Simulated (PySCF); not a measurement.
# BNH2Cl2 (BCl2(NH2)): MP2/3-21G

Aim: the vertical ionisation energy of BNH2Cl2 (BCl2(NH2)) at MP2/3-21G, from 2 runs. Input form: a Python script.

The calculation is run with PySCF 2.14.0.

## (1) Starting point

BNH2Cl2 has 6 atoms, charge 0, and is taken as a singlet. As SMILES, `NB(Cl)Cl`. The shape is that of a GFN2-xTB optimisation.

Bond lengths: B1–Cl2 1.734 Å, B1–Cl3 1.733 Å, B1–N4 1.386 Å, N4–H5 1.006 Å, N4–H6 1.006 Å. Angles: Cl2–B1–Cl3 120.4°, Cl2–B1–N4 119.7°, Cl3–B1–N4 119.8°, B1–N4–H5 123.3°, B1–N4–H6 123.0°, H5–N4–H6 113.7°.

## (2) A single-point energy at MP2/3-21G

Contents of geometry.xyz:

```xyz
6
BCl2H2N
B      0.292890     0.511460     0.004020
Cl     1.965580     0.537960     0.461330
Cl    -0.517930     1.975810    -0.445570
N     -0.398200    -0.689810    -0.003320
H     -1.366870    -0.767900    -0.264590
H      0.024530    -1.567520     0.248130
```

Contents of calc.py:

```python
# BCl2(NH2)
from pyscf import gto, mp

system = gto.Mole()
system.atom = 'geometry.xyz'
system.max_memory = 1860
system.verbose = 3
system.spin = 0
system.basis = '3-21g'
system.build()

calc0 = system.RHF()
calc0.conv_tol = 1e-10
calc0.kernel()
if not calc0.converged:
    calc0 = calc0.newton().run(calc0.mo_coeff, calc0.mo_occ)

pt = mp.MP2(calc0, frozen=12).run()
e_final = pt.e_tot
print('Final energy', e_final)
```

Command:

```bash
OMP_NUM_THREADS=1 python calc.py
```

Standard output:

```text
converged SCF energy = -994.578012586348
E(RMP2) = -994.825978510369  E_corr = -0.247965924021269
E(SCS-RMP2) = -994.823469411146  E_corr = -0.245456824798286
Final energy -994.825978510369
```

Run time: 0.64 s. Hardware: 1 thread of Arm Neoverse V2, shared host; peak memory 0.12 GiB.

## (3) The doublet cation

Contents of run.py:

```python
from pyscf import gto, mp

mol = gto.M(
    atom='''
B        0.292890       0.511460       0.004020
Cl       1.965580       0.537960       0.461330
Cl      -0.517930       1.975810      -0.445570
N       -0.398200      -0.689810      -0.003320
H       -1.366870      -0.767900      -0.264590
H        0.024530      -1.567520       0.248130
''',
    charge=1,
    basis='3-21g',
    max_memory=1860,
    spin=1,
    verbose=3,
)

myscf = mol.UHF()
myscf.conv_tol = 1e-10
myscf.kernel()
if not myscf.converged:
    myscf = myscf.newton().run(myscf.mo_coeff, myscf.mo_occ)

pt = mp.MP2(myscf, frozen=12).run()
etot = pt.e_tot
print('Final energy', etot)
```

Command:

```bash
OMP_NUM_THREADS=1 python run.py
```

Standard output:

```text
converged SCF energy = -994.201633826542  <S^2> = 0.76515644  2S+1 = 2.0150994
E(UMP2) = -994.433299056103  E_corr = -0.231665229561
E(SCS-UMP2) = -994.430260252018  E_corr = -0.228626425475605
Final energy -994.4332990561031
```

Wall time 0.76 s (1 thread of Arm Neoverse V2, shared host); peak memory 0.12 GiB.

## (4) Results

At MP2/3-21G, 12 core orbitals frozen:

| quantity | value |
| --- | --- |
| singlet BNH2Cl2: total energy | -994.82598 Eh |
| singlet BNH2Cl2: dipole moment (Hartree–Fock density) | 3.78 D |
| singlet BNH2Cl2: HOMO energy (Hartree–Fock orbitals) | -12.06 eV |
| singlet BNH2Cl2: LUMO energy (Hartree–Fock orbitals) | 4.38 eV |
| singlet BNH2Cl2: HOMO–LUMO gap (Hartree–Fock orbitals) | 16.44 eV |
| singlet BNH2Cl2: correlation energy (12 core orbitals frozen) | -248.0 mEh |
| doublet cation: total energy | -994.43330 Eh |
| doublet cation: HOMO energy (Hartree–Fock orbitals) (highest over α and β) | -17.65 eV |
| doublet cation: LUMO energy (Hartree–Fock orbitals) (lowest over α and β) | -8.68 eV |
| doublet cation: correlation energy (12 core orbitals frozen) | -231.7 mEh |
| doublet cation: ⟨S²⟩ of the reference determinant | 0.765 |
| vertical ionisation energy (to the doublet cation) | 10.685 eV |

What this shows: Removing an electron at fixed nuclei costs 10.69 eV (246 kcal/mol). Mulliken charges (singlet BNH2Cl2) of the mean-field density run from -0.91 on N4 to +0.62 on B1; they depend strongly on the basis.
